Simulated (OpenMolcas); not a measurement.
# CHBrCl2 (bromodichloromethane), step by step

Wanted: the energy (HF/ANO-RCC-MB), then the energy (CASSCF(6,6)/ANO-RCC-VDZ), then a single-point energy (CASPT2(6,6)/ANO-RCC-VDZ) of CHBrCl2 (bromodichloromethane). 

The results are computed with OpenMolcas 26.06.

**1. The system as given**

The species is CHBrCl2 (5 atoms), meant as a singlet with charge 0. As SMILES, `ClC(Cl)Br`. The shape is that of a GFN2-xTB optimisation.

Bond lengths: Cl1–C2 1.771 Å, C2–Cl3 1.770 Å, C2–Br4 1.949 Å, C2–H5 1.090 Å. Angles: Cl1–C2–Cl3 110.5°, Cl1–C2–Br4 110.6°, Cl3–C2–Br4 110.7°, Cl1–C2–H5 109.0°, Cl3–C2–H5 109.1°, Br4–C2–H5 106.9°.

**2. The energy at HF/ANO-RCC-MB (DKH2) (run 1)**

File struct.xyz:

```xyz
5

Cl    -0.551900     0.143290     1.658240
C      0.087750     0.099920     0.007850
Cl     1.215100    -1.250720    -0.185340
Br    -1.363710    -0.025780    -1.286290
H      0.612750     1.033290    -0.194460
```

File step1.inp:

```
* CHBrCl2 Hartree-Fock

&GATEWAY
 Coord=struct.xyz
 Basis=ANO-RCC-MB
 Group=NoSym

&SEWARD

&SCF
 PrOrbitals=0
```

Started as:

```sh
$ export MOLCAS_MEM=1860
$ pymolcas step1.inp > step1.log
```

The program printed:

```text
--- Start Module: gateway ---
[...]
--- Stop Module: gateway /rc=_RC_ALL_IS_WELL_ ---
--- Start Module: seward ---
[...]
      Basis functions           42
--- Stop Module: seward /rc=_RC_ALL_IS_WELL_ ---
[...]
--- Start Module: scf ---
[...]
       Convergence after   9 Iterations
[...]
::    Total SCF energy                              -3564.4552846940
[...]
      Total spin, S                                     0.0000000000
[...]
      Total electronic charge=   76.000000
      Total            charge=   -0.000000
[...]
      Dipole Moment (debye):
      Origin of the operator (angstrom)=   -0.5113   -0.2380   -0.3096
                   X=  4.7078E-01               Y=  1.3113E+00               Z= -5.4362E-01           Total=  1.4956E+00
      Quadrupole Moment (debye*angstrom):
[...]
--- Stop Module: scf /rc=_RC_ALL_IS_WELL_ ---
[...]
```

It took 5.1 s on 1 thread of Arm Neoverse V1, shared host; peak memory 0.41 GiB.

**3. A single-point energy at CASSCF(6,6)/ANO-RCC-VDZ (DKH2, RICD fitting) (run 2)**

struct.xyz is that of step 2.

File step2.inp:

```
>>> EXPORT MOLCAS_PRINT=2

&GATEWAY
 Coord
 struct.xyz
 Basis
 ANO-RCC-MB
 Group
 NoSym

&SEWARD

&RASSCF
 FileOrb
 $CurrDir/step1.ScfOrb
 Spin
 1
 Nactel
 6 0 0
 Inactive
 35
 Ras2
 6
 OrbListing
 Nothing
>>> COPY $Project.RunFile RUNFIL1
>>> COPY $Project.RasOrb INPORB

&GATEWAY
 Coord
 struct.xyz
 Basis
 ANO-RCC-VDZ
 Group
 NoSym
 RICD

&SEWARD
>>> COPY $Project.RunFile RUNFIL2

&EXPBAS

&RASSCF
 FileOrb
 $Project.ExpOrb
 Spin
 1
 Nactel
 6 0 0
 Inactive
 35
 Ras2
 6
 OrbListing
 Nothing
```

Started as:

```sh
$ export MOLCAS_MEM=1860
$ pymolcas step2.inp > step2.log
```

The program printed:

```text
--- Start Module: gateway ---
[...]
      Basis functions           42
[...]
      Number of active orbitals                  6
[...]
      Spin quantum number                      0.0
[...]
      Active orbitals                            6
[...]
      Number of CSFs                           175
[...]
      Number of root(s) required                 1
[...]
      Convergence after 13 iterations
[...]
      printout of CI-coefficients larger than  0.05 for root  1
      energy=   -3564.525415
      conf/sym  111111     Coeff  Weight
             1  222000  -0.97054 0.94195
            16  220002   0.08423 0.00709
            20  2udu0d  -0.05084 0.00259
            21  2ud0ud   0.08995 0.00809
            31  202020   0.06871 0.00472
            41  022200   0.12320 0.01518
      Natural orbitals and occupation numbers for root  1
      sym 1:   1.952038   1.966814   1.962207   0.047981   0.036933   0.034026
      ************************************************************************************************************************
      *                                                    Final results                                                     *
[...]
::    RASSCF root number  1 Total energy:  -3564.52541500
[...]
      Basis functions           59
[...]
      Convergence after 11 iterations
[...]
      Natural orbitals and occupation numbers for root  1
      sym 1:   1.957401   1.966380   1.964175   0.043833   0.035443   0.032768
      ************************************************************************************************************************
      *                                                    Final results                                                     *
[...]
::    RASSCF root number  1 Total energy:  -3564.60495593
[...]
      Total electronic charge=   76.000000
      Total            charge=   -0.000000
[...]
```

Wall time 12 s (1 thread of Arm Neoverse V1, shared host); peak memory 0.41 GiB.

**4. A single-point energy at CASPT2(6,6)/ANO-RCC-VDZ (DKH2, RICD fitting, ipea shift 0.25 Eh, pt2 variant SS) (run 3)**

struct.xyz is that of step 3.

File step3.inp:

```
&GATEWAY
Coord=struct.xyz
Basis=ANO-RCC-VDZ
Group=NoSym
RICD
&SEWARD
&RASSCF
FileOrb=$CurrDir/step2.RasOrb
Spin=1
Nactel=6 0 0
Inactive=35
Ras2=6
OrbListing=Nothing
&CASPT2
Imaginary=0.2
```

Started as:

```sh
$ export MOLCAS_MEM=1860
$ pymolcas step3.inp > step3.log
```

The program printed:

```text
--- Start Module: gateway ---
[...]
--- Stop Module: gateway /rc=_RC_ALL_IS_WELL_ ---
[...]
      Basis functions           59
[...]
      Number of active orbitals                  6
[...]
      Spin quantum number                      0.0
[...]
      Active orbitals                            6
[...]
      Number of CSFs                           175
[...]
      Number of root(s) required                 1
[...]
      Convergence after  4 iterations
[...]
      printout of CI-coefficients larger than  0.05 for root  1
      energy=   -3564.604956
      conf/sym  111111     Coeff  Weight
             1  222000  -0.97226 0.94528
            16  220002   0.08063 0.00650
            20  2udu0d  -0.06111 0.00374
            21  2ud0ud   0.08395 0.00705
            31  202020   0.06363 0.00405
            41  022200   0.10586 0.01121
[...]
      Natural orbitals and occupation numbers for root  1
      sym 1:   1.957402   1.966380   1.964175   0.043833   0.035443   0.032768
      ************************************************************************************************************************
      *                                                    Final results                                                     *
[...]
::    RASSCF root number  1 Total energy:  -3564.60495593
[...]
      Total electronic charge=   76.000000
      Total            charge=   -0.000000
[...]
      Dipole Moment (debye):
      Origin of the operator (angstrom)=   -0.5113   -0.2380   -0.3096
                   X=  4.9168E-01               Y=  1.2564E+00               Z= -4.8174E-01           Total=  1.4326E+00
      Quadrupole Moment (debye*angstrom):
[...]
      E2 (Variational):          -0.1434848356
      Total energy:           -3564.7484407612
[...]
      Reference weight:           0.94020
[...]
::    CASPT2 Root  1     Total energy:  -3564.74844076
[...]
```

It took 6.3 s on 1 thread of Arm Neoverse V1, shared host; peak memory 0.24 GiB.

**5. Outcome**

| quantity | value |
| --- | --- |
| run 1, HF/ANO-RCC-MB: total energy | -3564.45528 Eh |
| run 1, HF/ANO-RCC-MB: dipole moment | 1.50 D |
| run 1, HF/ANO-RCC-MB: HOMO energy | -12.27 eV |
| run 1, HF/ANO-RCC-MB: LUMO energy | 2.70 eV |
| run 1, HF/ANO-RCC-MB: HOMO–LUMO gap | 14.98 eV |
| run 2, CASSCF(6,6)/ANO-RCC-VDZ: total energy | -3564.60496 Eh |
| run 2, CASSCF(6,6)/ANO-RCC-VDZ: dipole moment (CASSCF density) | 1.43 D |
| run 3, CASPT2(6,6)/ANO-RCC-VDZ: total energy | -3564.74844 Eh |
| run 3, CASPT2(6,6)/ANO-RCC-VDZ: dipole moment (CASSCF density) | 1.43 D |

What this shows: Mulliken charges (run 1, HF/ANO-RCC-MB) run from -0.26 on C2 to +0.25 on H5. Mulliken charges (run 2, CASSCF(6,6)/ANO-RCC-VDZ) run from -0.45 on C2 to +0.20 on H5; they depend strongly on the basis. Mulliken charges (run 3, CASPT2(6,6)/ANO-RCC-VDZ) of the CASSCF density run from -0.45 on C2 to +0.20 on H5; they depend strongly on the basis.
